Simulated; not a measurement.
# A two-dimensional sheet of TiO₂ of the 1H type: a line through an energy map

How does the energy of a two-dimensional sheet of TiO₂ of the 1H type (3 atoms in the cell) vary with lattice constant a of the sheet (both vectors scaled alike), at thickness: height of O2 above O3, all heights scaled alike = 2.372 Å?

Computed with an electronic-structure code (DFT PBE+D3(BJ), scalar-relativistic, plane waves, PAW, unless a step's input says otherwise).

20 further runs of the same task are left out: 1 for a known fault of the program, 19 set aside as unsound or not needed. Runs told in other sessions of the task aren't counted.

## Step 1: The structure to begin with

Symmetry: P-6m2, No. 187, hexagonal system. The conventional cell has a = 2.698 Å, b = 2.698 Å, c = 32.000 Å, α = 90.00°, β = 90.00°, γ = 120.00°. Ti (site symmetry -6m2) has 6 O at 1.96 Å in its first shell of neighbours. O (site symmetry 3m) is surrounded by 3 Ti at 1.96 Å.

Structure file:

```cif
data_structure
_symmetry_space_group_name_H-M 'P 1'
_symmetry_Int_Tables_number 1
_cell_length_a 2.6980
_cell_length_b 2.6980
_cell_length_c 32.0000
_cell_angle_alpha 90.000
_cell_angle_beta 90.000
_cell_angle_gamma 120.000
_cell_volume 201.73
loop_
_atom_site_label
_atom_site_type_symbol
_atom_site_fract_x
_atom_site_fract_y
_atom_site_fract_z
_atom_site_occupancy
Ti1 Ti 0.00000 0.00000 0.50000 1
O1 O 0.33333 0.66667 0.53706 1
O2 O 0.33333 0.66667 0.46294 1
```

This is the geometry of the first run shown, built on a cell relaxed beforehand with the same method.

## Step 2: The scan

Atoms count from 1 in the order of the input.

The lattice constant and the thickness of a sheet are varied, nothing relaxed.

First coordinate, lattice constant a of the sheet (both vectors scaled alike): 7 values from 2.698 to 3.042 Å. Second coordinate, thickness: height of O2 above O3, all heights scaled alike: 7 values from 2.079 to 2.430 Å.

Nothing else is relaxed. Points are written as (first, second).

## Step 3: Grid point (2.698 Å, 2.372 Å)

The sheet is isolated along c: the input cuts the Coulomb interaction between periodic copies.

input.yaml reads:

```yaml
crystal:
  lattice:
    - [2.698, 0.0, 0.0]
    - [-1.349, 2.3365365394, 0.0]
    - [0.0, 0.0, 32.0]
  atoms:
    - { symbol: Ti, position: [0.0, 0.0, 0.5] }
    - { symbol: O, position: [0.3333333333, 0.6666666667, 0.5370625] }
    - { symbol: O, position: [0.3333333333, 0.6666666667, 0.4629375] }
  periodic: [true, true, false]
basis:
  ecutwfc: 420
kpoints:
  mp_grid: { grid: [12, 12, 1] }
hamiltonian:
  xc: pbe
  pseudopotentials: { kind: paw, paw: { folder: soft_1 } }
  dispersion: d3bj
scf:
  occupations: { method: gaussian, width: 0.02 }
output:
  forces: true
  stress: true
  eigenvalues: true
```

On the command line:

```sh
$ dft run input.yaml --threads 1 --pin off --max-ram 3072MiB --backend cpu --events-out ev --progress --plain --runs-dir out
```

Output, cut to the lines that bear on the results:

```text
Warning: RAYON_NUM_THREADS=1 ignored (pool sized by the plan → 1); use --threads N
[...]
Pseudopotentials: kind: paw
Pseudopotential: Ti, paw, valence charge 12, recommended cutoff 420 eV (normal), <dir>
Pseudopotential: O, paw, valence charge 6, recommended cutoff 420 eV (normal), <dir>
Functional definition: PBE
[...]
Crystal: 3 atoms, lattice volume = 201.727 Å³
Basis set: ecut = 420 eV, 3989 PW (Γ), exchange–correlation on 40×40×432 points (8 copies of the dense FFT grid, shifted against one another)
Bands: 16, of which v1, the nominal top of the filled ones, is band 12 counted from 1 (11 counted from 0)
Symmetry: 12 space group operations
Space group: P-6m2 (ITA 187), of the structure as read, at distance tolerance 5.9e-5 Å
k-points: 19 of 144 (time reversal used)
[...]
SCF iter   1: F=—  HF=-3640.329858 eV  |F-HF|=—  |Δ(HF+E_count)|=         —  Δρ=8.63e-2  dr2=1.62e1  ethr=3.10e-3  ⟨swp⟩=13.6  Hψ=2864  notcnv=0
[...]
SCF iter  10: F=-3636.921030 eV  HF=-3636.921030 eV  |F-HF|=2.03e-9  |Δ(HF+E_count)|=   2.74e-8  Δρ=1.50e-6  dr2=3.55e-9  ethr=4.17e-10  ⟨swp⟩=10.8  Hψ=2091  notcnv=0
[...]
SCF converged after 10 iterations
Free energy (F): -3636.921030 eV
[...]
E sigma→0 (E₀):  -3636.921030 eV
Fermi energy:    -8.316153 eV
[...]
--- Forces (eV/Å), atoms counted from 1 ---
  atom   1  Ti    -0.00000000    -0.00000000     0.00000000
  atom   2  O      0.00000000    -0.00000000    -0.84269029
  atom   3  O      0.00000000    -0.00000000     0.84269029
[...]
--- 2D stress c σ (N/m, compression-positive) ---
       17.776007       0.000000       0.000000
        0.000000      17.776007       0.000000
        0.000000       0.000000       0.000000
  P = ½ c Tr σ = 17.7760 N/m
--- Band table (eV; the first three rows and the last of 19) ---
  k-point 0: bands = ["-65.0768", "-41.3611", "-40.8640", "-40.8640", "-26.8340", "-25.1084", "-13.5629", "-11.2131", "-11.2131", "-9.9619", "-9.9619", "-9.5713", "-5.7665", "-4.3331", "-4.3331", "-3.8266"]
[...]
```

Run time: 8.3 s. Hardware: 1 thread of Arm Neoverse V1, shared host; peak memory 0.37 GiB.

Read from this run: gap on the mesh 1.58 eV; ionisation potential 9.11 eV; electron affinity 7.53 eV.

## Step 4: Variant: xc_grid 3, pseudopotentials.kind nc, ecutwfc left out, folder left out

Changes to input.yaml since step 3:

```diff
@@ -11,3 +11,3 @@
 basis:
-  ecutwfc: 420
+  xc_grid: 3
 kpoints:
@@ -16,3 +16,3 @@
   xc: pbe
-  pseudopotentials: { kind: paw, paw: { folder: soft_1 } }
+  pseudopotentials: { kind: nc }
   dispersion: d3bj
@@ -22,3 +22,3 @@
   forces: true
+  eigenvalues: true
   stress: true
-  eigenvalues: true
```

On the command line:

```sh
$ dft run input.yaml --threads 1 --pin off --max-ram 3072MiB --backend cpu --events-out ev --progress --plain --runs-dir out
```

Output, cut to the lines that bear on the results:

```text
Warning: RAYON_NUM_THREADS=1 ignored (pool sized by the plan → 1); use --threads N
[...]
Pseudopotentials: kind: nc
Pseudopotential: Ti, nc, valence charge 12, recommended cutoff 1155 eV (normal), Ti.nc.paw
Pseudopotential: O, nc, valence charge 6, recommended cutoff 1240 eV (normal), O.nc.paw
[... 1 set-up line as earlier in the session ...]
[...]
Crystal: 3 atoms, lattice volume = 201.727 Å³
Basis set: ecut = 1240 eV, 20097 PW (Γ), exchange–correlation on 96×96×1125 points (27 copies of the dense FFT grid, shifted against one another)
Bands: 16, of which v1, the nominal top of the filled ones, is band 12 counted from 1 (11 counted from 0)
[... 2 set-up lines as earlier in the session ...]
k-points: 19 of 144 (time reversal used)
[...]
SCF iter   1: F=—  HF=-2552.619519 eV  |F-HF|=—  |Δ(HF+E_count)|=         —  Δρ=8.80e-2  dr2=1.62e1  ethr=3.10e-3  ⟨swp⟩=15.7  Hψ=3195  notcnv=0
[...]
SCF iter  11: F=-2549.178567 eV  HF=-2549.178568 eV  |F-HF|=2.41e-8  |Δ(HF+E_count)|=   1.70e-8  Δρ=6.19e-6  dr2=3.17e-8  ethr=4.17e-10  ⟨swp⟩=14.5  Hψ=2396  notcnv=0
[...]
SCF converged after 11 iterations
Free energy (F): -2549.178567 eV
[...]
E sigma→0 (E₀):  -2549.178567 eV
Fermi energy:    -8.334285 eV
[...]
--- Forces (eV/Å), atoms counted from 1 ---
  atom   1  Ti    -0.00000000    -0.00000000     0.00000000
  atom   2  O     -0.00000000    -0.00000000    -0.85391554
  atom   3  O     -0.00000000    -0.00000000     0.85391554
[...]
--- 2D stress c σ (N/m, compression-positive) ---
       17.800149       0.000000       0.000000
        0.000000      17.800149       0.000000
        0.000000       0.000000       0.000000
  P = ½ c Tr σ = 17.8001 N/m
--- Band table (eV; the first three rows and the last of 19) ---
  k-point 0: bands = ["-65.1184", "-41.4021", "-40.9108", "-40.9108", "-26.8553", "-25.1125", "-13.5732", "-11.2328", "-11.2328", "-9.9880", "-9.9880", "-9.5907", "-5.7910", "-4.3543", "-4.3543", "-3.8438"]
[...]
```

It took 42 s on 1 thread of Arm Neoverse V1, shared host; peak memory 0.98 GiB.

```tsv
run	ending	energy change	gap (eV)	force (eV/Å)	cycles	time
step 3	converged	-	1.58	0.84	10	8.3 s
variant	converged	not comparable	1.57	0.85	11	42 s
```

A change of potentials puts the total energy on another scale; pressure, gap, moments and forces, where computed, barely move. Cost: 11 SCF cycles against 10, 42 s against 8.3 s.

## Step 5: The run at (2.755 Å, 2.372 Å)

Changes to input.yaml since step 3:

```diff
@@ -2,4 +2,4 @@
   lattice:
-    - [2.698, 0.0, 0.0]
-    - [-1.349, 2.3365365394, 0.0]
+    - [2.755, 0.0, 0.0]
+    - [-1.3775, 2.3858999874, 0.0]
     - [0.0, 0.0, 32.0]
```

On the command line:

```sh
$ dft run input.yaml --threads 1 --pin off --max-ram 3072MiB --backend cpu --events-out ev --progress --plain --runs-dir out
```

Output, cut to the lines that bear on the results:

```text
[...]
SCF converged after 10 iterations
Free energy (F): -3637.155030 eV
[...]
E sigma→0 (E₀):  -3637.155030 eV
Fermi energy:    -8.283307 eV
[...]
--- Forces (eV/Å), atoms counted from 1 ---
  atom   1  Ti     0.00000000    -0.00000000     0.00000000
  atom   2  O      0.00000000     0.00000000    -1.16598862
  atom   3  O     -0.00000000    -0.00000000     1.16598862
[...]
--- 2D stress c σ (N/m, compression-positive) ---
       10.309975       0.000000       0.000000
        0.000000      10.309975       0.000000
        0.000000       0.000000       0.000000
  P = ½ c Tr σ = 10.3100 N/m
--- Band table (eV; the first three rows and the last of 19) ---
  k-point 0: bands = ["-65.1946", "-41.4364", "-41.0600", "-41.0600", "-26.6741", "-25.0325", "-13.3756", "-11.2178", "-11.2178", "-9.9989", "-9.9989", "-9.4238", "-5.7697", "-4.4812", "-4.4812", "-4.0888"]
[...]
```

It took 7.7 s on 1 thread of Arm Neoverse V1, shared host; peak memory 0.38 GiB.

Read from this run: gap on the mesh 1.53 eV; ionisation potential 9.05 eV; electron affinity 7.52 eV.

## Step 6: Grid point (2.812 Å, 2.372 Å)

Changes to input.yaml since step 5:

```diff
@@ -2,4 +2,4 @@
   lattice:
-    - [2.755, 0.0, 0.0]
-    - [-1.3775, 2.3858999874, 0.0]
+    - [2.812, 0.0, 0.0]
+    - [-1.406, 2.4352634354, 0.0]
     - [0.0, 0.0, 32.0]
```

On the command line:

```sh
$ dft run input.yaml --threads 1 --pin off --max-ram 3072MiB --backend cpu --events-out ev --progress --plain --runs-dir out
```

Output, cut to the lines that bear on the results:

```text
[...]
SCF converged after 10 iterations
Free energy (F): -3637.276141 eV
[...]
E sigma→0 (E₀):  -3637.276141 eV
Fermi energy:    -8.237005 eV
[...]
--- Forces (eV/Å), atoms counted from 1 ---
  atom   1  Ti    -0.00000000     0.00000000     0.00000000
  atom   2  O     -0.00000000     0.00000000    -1.41865999
  atom   3  O     -0.00000000     0.00000000     1.41865999
[...]
--- 2D stress c σ (N/m, compression-positive) ---
        4.018989      -0.000000       0.000000
       -0.000000       4.018989       0.000000
        0.000000       0.000000       0.000000
  P = ½ c Tr σ = 4.0190 N/m
--- Band table (eV; the first three rows and the last of 19) ---
  k-point 0: bands = ["-65.3099", "-41.5169", "-41.2351", "-41.2351", "-26.5083", "-24.9416", "-13.1825", "-11.2058", "-11.2058", "-10.0147", "-10.0147", "-9.2741", "-5.7860", "-4.6194", "-4.6194", "-4.3287"]
[...]
```

Wall time 8.6 s (1 thread of Arm Neoverse V1, shared host); peak memory 0.38 GiB.

From the log: gap on the mesh 1.47 eV; ionisation potential 8.97 eV; electron affinity 7.50 eV.

## Step 7: Point (2.927 Å, 2.372 Å)

Changes to input.yaml since step 6:

```diff
@@ -2,4 +2,4 @@
   lattice:
-    - [2.812, 0.0, 0.0]
-    - [-1.406, 2.4352634354, 0.0]
+    - [2.927, 0.0, 0.0]
+    - [-1.4635, 2.5348563569, 0.0]
     - [0.0, 0.0, 32.0]
```

On the command line:

```sh
$ dft run input.yaml --threads 1 --pin off --max-ram 3072MiB --backend cpu --events-out ev --progress --plain --runs-dir out
```

Output, cut to the lines that bear on the results:

```text
Warning: RAYON_NUM_THREADS=1 ignored (pool sized by the plan → 1); use --threads N
[...]
[... 4 set-up lines as earlier in the session ...]
[...]
Crystal: 3 atoms, lattice volume = 237.425 Å³
Basis set: ecut = 420 eV, 4583 PW (Γ), exchange–correlation on 40×40×432 points (8 copies of the dense FFT grid, shifted against one another)
Bands: 16, of which v1, the nominal top of the filled ones, is band 12 counted from 1 (11 counted from 0)
[... 1 set-up line as earlier in the session ...]
Space group: P-6m2 (ITA 187), of the structure as read, at distance tolerance 6.2e-5 Å
k-points: 19 of 144 (time reversal used)
[...]
SCF iter   1: F=—  HF=-3641.390629 eV  |F-HF|=—  |Δ(HF+E_count)|=         —  Δρ=8.51e-2  dr2=2.05e1  ethr=3.10e-3  ⟨swp⟩=12.1  Hψ=2525  notcnv=0
[...]
SCF iter  11: F=-3637.234083 eV  HF=-3637.234083 eV  |F-HF|=3.34e-9  |Δ(HF+E_count)|=   1.14e-8  Δρ=1.38e-6  dr2=4.43e-9  ethr=4.17e-10  ⟨swp⟩=5.0  Hψ=1095  notcnv=0
[...]
SCF converged after 11 iterations
Free energy (F): -3637.234083 eV
[...]
E sigma→0 (E₀):  -3637.234083 eV
Fermi energy:    -8.140438 eV
[...]
--- Forces (eV/Å), atoms counted from 1 ---
  atom   1  Ti     0.00000000    -0.00000000     0.00000000
  atom   2  O      0.00000000    -0.00000000    -1.75090487
  atom   3  O      0.00000000    -0.00000000     1.75090487
[...]
--- 2D stress c σ (N/m, compression-positive) ---
       -5.712756       0.000000       0.000000
        0.000000      -5.712756       0.000000
        0.000000       0.000000       0.000000
  P = ½ c Tr σ = -5.7128 N/m
--- Band table (eV; the first three rows and the last of 19) ---
  k-point 0: bands = ["-65.5261", "-41.6818", "-41.5319", "-41.5319", "-26.1619", "-24.7240", "-12.7836", "-11.1379", "-11.1379", "-9.9912", "-9.9912", "-8.9712", "-5.8499", "-4.8711", "-4.8711", "-4.7505"]
[...]
```

It took 10 s on 1 thread of Arm Neoverse V1, shared host; peak memory 0.39 GiB.

Read from this run: gap on the mesh 1.27 eV; ionisation potential 8.78 eV; electron affinity 7.50 eV.

## Step 8: Grid point (2.985 Å, 2.372 Å)

Changes to input.yaml since step 7:

```diff
@@ -2,4 +2,4 @@
   lattice:
-    - [2.927, 0.0, 0.0]
-    - [-1.4635, 2.5348563569, 0.0]
+    - [2.985, 0.0, 0.0]
+    - [-1.4925, 2.5850858303, 0.0]
     - [0.0, 0.0, 32.0]
```

On the command line:

```sh
$ dft run input.yaml --threads 1 --pin off --max-ram 3072MiB --backend cpu --events-out ev --progress --plain --runs-dir out
```

Output, cut to the lines that bear on the results:

```text
Warning: RAYON_NUM_THREADS=1 ignored (pool sized by the plan → 1); use --threads N
[...]
[... 4 set-up lines as earlier in the session ...]
[...]
Crystal: 3 atoms, lattice volume = 246.927 Å³
Basis set: ecut = 420 eV, 4703 PW (Γ), exchange–correlation on 40×40×432 points (8 copies of the dense FFT grid, shifted against one another)
Bands: 16, of which v1, the nominal top of the filled ones, is band 12 counted from 1 (11 counted from 0)
[... 1 set-up line as earlier in the session ...]
Space group: P-6m2 (ITA 187), of the structure as read, at distance tolerance 6.3e-5 Å
k-points: 19 of 144 (time reversal used)
[...]
SCF iter   1: F=—  HF=-3641.444139 eV  |F-HF|=—  |Δ(HF+E_count)|=         —  Δρ=8.47e-2  dr2=2.17e1  ethr=3.10e-3  ⟨swp⟩=11.6  Hψ=2446  notcnv=0
[...]
SCF iter  11: F=-3637.092947 eV  HF=-3637.092947 eV  |F-HF|=7.67e-9  |Δ(HF+E_count)|=  7.94e-10  Δρ=3.80e-6  dr2=1.59e-8  ethr=4.17e-10  ⟨swp⟩=8.1  Hψ=2233  notcnv=0
[...]
SCF converged after 11 iterations
Free energy (F): -3637.092947 eV
[...]
E sigma→0 (E₀):  -3637.092947 eV
Fermi energy:    -8.081308 eV
[...]
--- Forces (eV/Å), atoms counted from 1 ---
  atom   1  Ti     0.00000000    -0.00000000    -0.00000000
  atom   2  O      0.00000000    -0.00000000    -1.84505765
  atom   3  O     -0.00000000    -0.00000000     1.84505765
[...]
--- 2D stress c σ (N/m, compression-positive) ---
       -9.381879      -0.000000      -0.000000
        0.000000      -9.381879       0.000000
        0.000000       0.000000       0.000000
  P = ½ c Tr σ = -9.3819 N/m
--- Band table (eV; the first three rows and the last of 19) ---
  k-point 0: bands = ["-65.6229", "-41.7601", "-41.6548", "-41.6548", "-25.9837", "-24.6019", "-12.5807", "-11.0842", "-11.0842", "-9.9560", "-9.9560", "-8.8196", "-5.8927", "-4.9847", "-4.9847", "-4.9339"]
[...]
```

Wall time 9.3 s (1 thread of Arm Neoverse V1, shared host); peak memory 0.39 GiB.

Read from this run: gap on the mesh 1.16 eV; ionisation potential 8.66 eV; electron affinity 7.50 eV.

(Part 1 of 2 ends here.)
